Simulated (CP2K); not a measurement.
**C3H9B (SMILES BCCC): GFN1-xTB**

Aim: the vertical electron affinity of C3H9B at GFN1-xTB, from 2 runs. 

Program for the calculation: CP2K 2026.2.

2 further runs of the same task are left out: 1 that didn't finish, 1 set aside as unsound or not needed.

### Step 1. The molecule

C3H9B: 13 atoms, total charge 0, spin state singlet. As SMILES, `BCCC`. The coordinates come from a GFN2-xTB relaxation. This is one conformer, not always the lowest.

Bond lengths: B1–C2 1.567 Å, C2–C3 1.531 Å, C3–C4 1.525 Å, B1–H5 1.170 Å, B1–H6 1.170 Å, C2–H7 1.096 Å, C2–H8 1.097 Å, C3–H9 1.092 Å, C3–H10 1.092 Å, C4–H11 1.089 Å, C4–H12 1.089 Å, C4–H13 1.088 Å. Some angles: B1–C2–C3 117.2°, C2–C3–C4 112.1°, B1–C2–H7 109.5°, B1–C2–H8 108.0°, C3–C2–H7 108.7°, C3–C2–H8 108.6°, C2–B1–H5 119.0°, C2–B1–H6 121.4°, C2–C3–H9 109.4°, C2–C3–H10 109.3°.

### Step 2. Energy and forces at GFN1-xTB

molecule.xyz reads:

```xyz
13

B     -1.102250     1.745320    -0.645170
C     -0.558780     0.278170    -0.555980
C      0.489550    -0.014450     0.520200
C      0.902910    -1.482290     0.532940
H     -1.867720     2.015700    -1.487780
H     -0.769660     2.566330     0.118480
H     -0.157350    -0.023390    -1.529770
H     -1.414020    -0.390820    -0.401460
H      0.088510     0.255300     1.499380
H      1.370700     0.606030     0.343250
H      1.321480    -1.770780    -0.429630
H      0.043970    -2.119470     0.735870
H      1.652650    -1.665660     1.299670
```

calc.inp reads:

```
&GLOBAL
    PROJECT_NAME calc
    RUN_TYPE ENERGY_FORCE
    PRINT_LEVEL MEDIUM
&END GLOBAL

&FORCE_EVAL
    METHOD Quickstep
    &DFT
        CHARGE 0
        MULTIPLICITY 1
        &QS
            METHOD XTB
            EPS_DEFAULT 1.0E-10
            &XTB
                GFN_TYPE TBLITE
                &TBLITE
                    METHOD GFN1
                &END TBLITE
                CHECK_ATOMIC_CHARGES F
            &END XTB
        &END QS
        &POISSON
            PERIODIC NONE
            POISSON_SOLVER ANALYTIC
        &END POISSON
        &SCF
            SCF_GUESS ATOMIC
            EPS_SCF 1.0E-07
            MAX_SCF 150
            ADDED_MOS 4
            &DIAGONALIZATION
                ALGORITHM STANDARD
            &END DIAGONALIZATION
            &MIXING
                METHOD DIRECT_P_MIXING
                ALPHA 0.4
            &END MIXING
            &SMEAR ON
                METHOD FERMI_DIRAC
                ELECTRONIC_TEMPERATURE [K] 300
            &END SMEAR
        &END SCF
        &PRINT
            &MOMENTS
                PERIODIC F
                REFERENCE COM
                MAX_MOMENT 1
            &END MOMENTS
            &MO ON
                ENERGIES T
                OCCUPATION_NUMBERS T
                NDIGITS 6
                &EACH
                    QS_SCF 0
                &END EACH
                ADD_LAST NUMERIC
            &END MO
            &HIRSHFELD OFF
            &END HIRSHFELD
        &END PRINT
    &END DFT
    &SUBSYS
        &CELL
            ABC [angstrom] 11.5 12.7 11
            PERIODIC NONE
        &END CELL
        &TOPOLOGY
            COORD_FILE_NAME molecule.xyz
            COORD_FILE_FORMAT XYZ
            &CENTER_COORDINATES
            &END CENTER_COORDINATES
        &END TOPOLOGY
    &END SUBSYS
    &PRINT
        &FORCES ON
        &END FORCES
    &END PRINT
&END FORCE_EVAL
```

Command:

```sh
$ OMP_NUM_THREADS=1 cp2k.psmp -i calc.inp > calc.out 2>&1
```

The log of the run:

```text
CP2K| version string:                                       CP2K version 2026.2
[...]
 GLOBAL| Method name                                                        CP2K
[...]
 GLOBAL| Run type                                                   ENERGY_FORCE
[...]
                             - Atoms:                                         13
[...]
                             - Spherical basis functions:                     34
[...]
 Number of electrons:                                                         24
[...]
  *** SCF run converged in    11 steps ***
[...]
  Fermi energy:                                                -0.31049507990930
[...]
 TB_DIPOLE| Moment [Debye]          0.01534701      -0.30107393      -0.07128364
 TB_DIPOLE| Derivative [a.u.]       0.00000000       0.00000000       0.00000000
[...]
 ENERGY| Total FORCE_EVAL ( QS ) energy [hartree]            -12.567580384911942
 FORCES| Atomic forces [hartree/bohr]
 FORCES|   Atom     x               y               z               |f|
 FORCES|      1  4.90592452E-03 -1.11084188E-02  1.52775754E-03   1.22392445E-02
 FORCES|      2 -1.84917059E-03 -2.32629904E-04 -1.91326984E-03   2.67098297E-03
 FORCES|      3  1.12643769E-03  1.76335377E-03  1.60358266E-03   2.63623894E-03
 FORCES|      4 -5.13400054E-04 -1.09737828E-03 -8.61786563E-04   1.48677328E-03
 FORCES|      5 -4.89307531E-03  2.25022199E-03 -5.30007322E-03   7.55622003E-03
 FORCES|      6  1.79277769E-03  6.07079227E-03  4.72482199E-03   7.89889318E-03
 FORCES|      7  2.94485688E-05  8.63248962E-04 -1.82094996E-03   2.01542173E-03
 FORCES|      8 -1.87518761E-03  1.89946862E-04  6.98004665E-05   1.88607542E-03
 FORCES|      9 -7.12495797E-04  5.61326213E-04  2.06371462E-03   2.25425274E-03
 FORCES|     10  1.76865887E-03  1.23862616E-03 -1.86973124E-04   2.16732736E-03
 FORCES|     11  6.34450370E-04 -2.36055199E-04 -1.75204858E-03   1.87827676E-03
 FORCES|     12 -1.61946173E-03 -9.24109732E-04  3.02928564E-04   1.88902113E-03
 FORCES|     13  1.20509339E-03  6.61075639E-04  1.54249544E-03   2.06605016E-03
[...]
```

It took 0.22 s on 1 thread of Arm Neoverse V2, shared host.

### Step 3. The doublet anion at the same level

molecule.xyz is that of step 2.

calc.inp reads:

```
&FORCE_EVAL
   METHOD Quickstep
   &DFT
      CHARGE -1
      MULTIPLICITY 2
      UNRESTRICTED_KOHN_SHAM T
      &QS
         METHOD XTB
         EPS_DEFAULT 1.0E-10
         &XTB
            GFN_TYPE TBLITE
            &TBLITE
               METHOD GFN1
            &END TBLITE
            CHECK_ATOMIC_CHARGES F
         &END XTB
      &END QS
      &POISSON
         PERIODIC NONE
         POISSON_SOLVER ANALYTIC
      &END POISSON
      &SCF
         SCF_GUESS ATOMIC
         EPS_SCF 1.0E-07
         MAX_SCF 150
         ADDED_MOS 8
         &DIAGONALIZATION
            ALGORITHM STANDARD
         &END DIAGONALIZATION
         &MIXING
            METHOD DIRECT_P_MIXING
            ALPHA 0.4
         &END MIXING
         &SMEAR ON
            METHOD FERMI_DIRAC
            ELECTRONIC_TEMPERATURE [K] 300
         &END SMEAR
      &END SCF
      &PRINT
         &MOMENTS
            PERIODIC F
            REFERENCE COM
            MAX_MOMENT 1
         &END MOMENTS
         &MO ON
            ENERGIES T
            OCCUPATION_NUMBERS T
            NDIGITS 6
            &EACH
               QS_SCF 0
            &END EACH
            ADD_LAST NUMERIC
         &END MO
         &HIRSHFELD OFF
         &END HIRSHFELD
      &END PRINT
   &END DFT
   &SUBSYS
      &CELL
         ABC 11.5 12.7 11
         PERIODIC NONE
      &END CELL
      &TOPOLOGY
         COORD_FILE_NAME molecule.xyz
         COORD_FILE_FORMAT XYZ
         &CENTER_COORDINATES
         &END CENTER_COORDINATES
      &END TOPOLOGY
   &END SUBSYS
   &PRINT
      &FORCES ON
      &END FORCES
   &END PRINT
&END FORCE_EVAL
&GLOBAL
   PROJECT_NAME calc
   RUN_TYPE ENERGY_FORCE
   PRINT_LEVEL MEDIUM
&END GLOBAL
```

Command:

```sh
$ OMP_NUM_THREADS=1 cp2k.psmp -i calc.inp > calc.out 2>&1
```

The log of the run:

```text
CP2K| version string:                                       CP2K version 2026.2
[...]
 GLOBAL| Method name                                                        CP2K
[...]
 GLOBAL| Run type                                                   ENERGY_FORCE
[...]
                             - Atoms:                                         13
[...]
                             - Spherical basis functions:                     34
[...]
 Number of electrons:                                                         13
[...]
  *** SCF run converged in    19 steps ***
[...]
  Fermi energy:                                                -0.03574437084342
[...]
 TB_DIPOLE| Moment [Debye]          3.84226850      -5.86781626       2.31053910
 TB_DIPOLE| Derivative [a.u.]       0.00000000       0.00000000       0.00000000
[...]
 ENERGY| Total FORCE_EVAL ( QS ) energy [hartree]            -12.714434316137668
 FORCES| Atomic forces [hartree/bohr]
 FORCES|   Atom     x               y               z               |f|
 FORCES|      1 -2.49588930E-03  2.44032327E-02  3.19601069E-03   2.47378599E-02
 FORCES|      2 -1.43441577E-03 -1.67451354E-02 -4.22141242E-03   1.73285150E-02
 FORCES|      3 -3.13858400E-03  4.37826318E-03 -2.59738671E-03   5.98049460E-03
 FORCES|      4  3.41144395E-04 -4.81090644E-04  3.02947739E-04   6.63027178E-04
 FORCES|      5 -4.71720297E-03  4.46431755E-04 -5.65354782E-03   7.37657835E-03
 FORCES|      6  2.58620101E-03  5.32891205E-03  5.62642033E-03   8.16959883E-03
 FORCES|      7  6.37077359E-03 -5.18748268E-03 -4.66234866E-03   9.44638702E-03
 FORCES|      8 -2.07350985E-03 -9.80669777E-03  3.68352298E-03   1.06789094E-02
 FORCES|      9 -5.75610686E-04  2.59504590E-04  3.45571846E-03   3.51292760E-03
 FORCES|     10  3.31662659E-03  1.40881349E-03  1.08705483E-04   3.60507757E-03
 FORCES|     11  9.44611527E-04 -8.29989974E-04 -2.63456205E-03   2.91926215E-03
 FORCES|     12 -2.29757147E-03 -1.75479259E-03  3.14666752E-04   2.90811740E-03
 FORCES|     13  3.17342692E-03 -1.41996868E-03  3.08126525E-03   4.64555110E-03
[...]
```

Run time: 0.26 s. Hardware: 1 thread of Arm Neoverse V2, shared host.

### Step 4. Summary of results

Level: GFN1-xTB.

| quantity | value |
| --- | --- |
| singlet C3H9B: total energy | -12.56758 Eh |
| singlet C3H9B: dipole moment (from atomic charges alone) | 0.31 D |
| singlet C3H9B: HOMO energy | -12.26 eV |
| singlet C3H9B: LUMO energy | -7.55 eV |
| singlet C3H9B: HOMO–LUMO gap | 4.71 eV |
| singlet C3H9B: largest force on an atom | 0.629 eV/Å |
| doublet anion: total energy | -12.71443 Eh |
| doublet anion: HOMO energy (highest over α and β) | -1.54 eV |
| doublet anion: LUMO energy (lowest over α and β) | -0.40 eV |
| doublet anion: largest force on an atom | 1.272 eV/Å |
| vertical electron affinity (to the doublet anion) | 3.996 eV |

At fixed nuclei the extra electron is bound by 4.00 eV (386 kJ/mol). The largest force (singlet C3H9B) is 0.63 eV/Å: the shape isn't a stationary point for this species at this level. A minimal valence basis can't be trusted even for the sign of an electron affinity. No empirical shift is applied, and without it xTB methods put this difference several eV too high. The dipole (singlet C3H9B) comes from point charges on the atoms alone, without atomic dipoles, so it is partial.
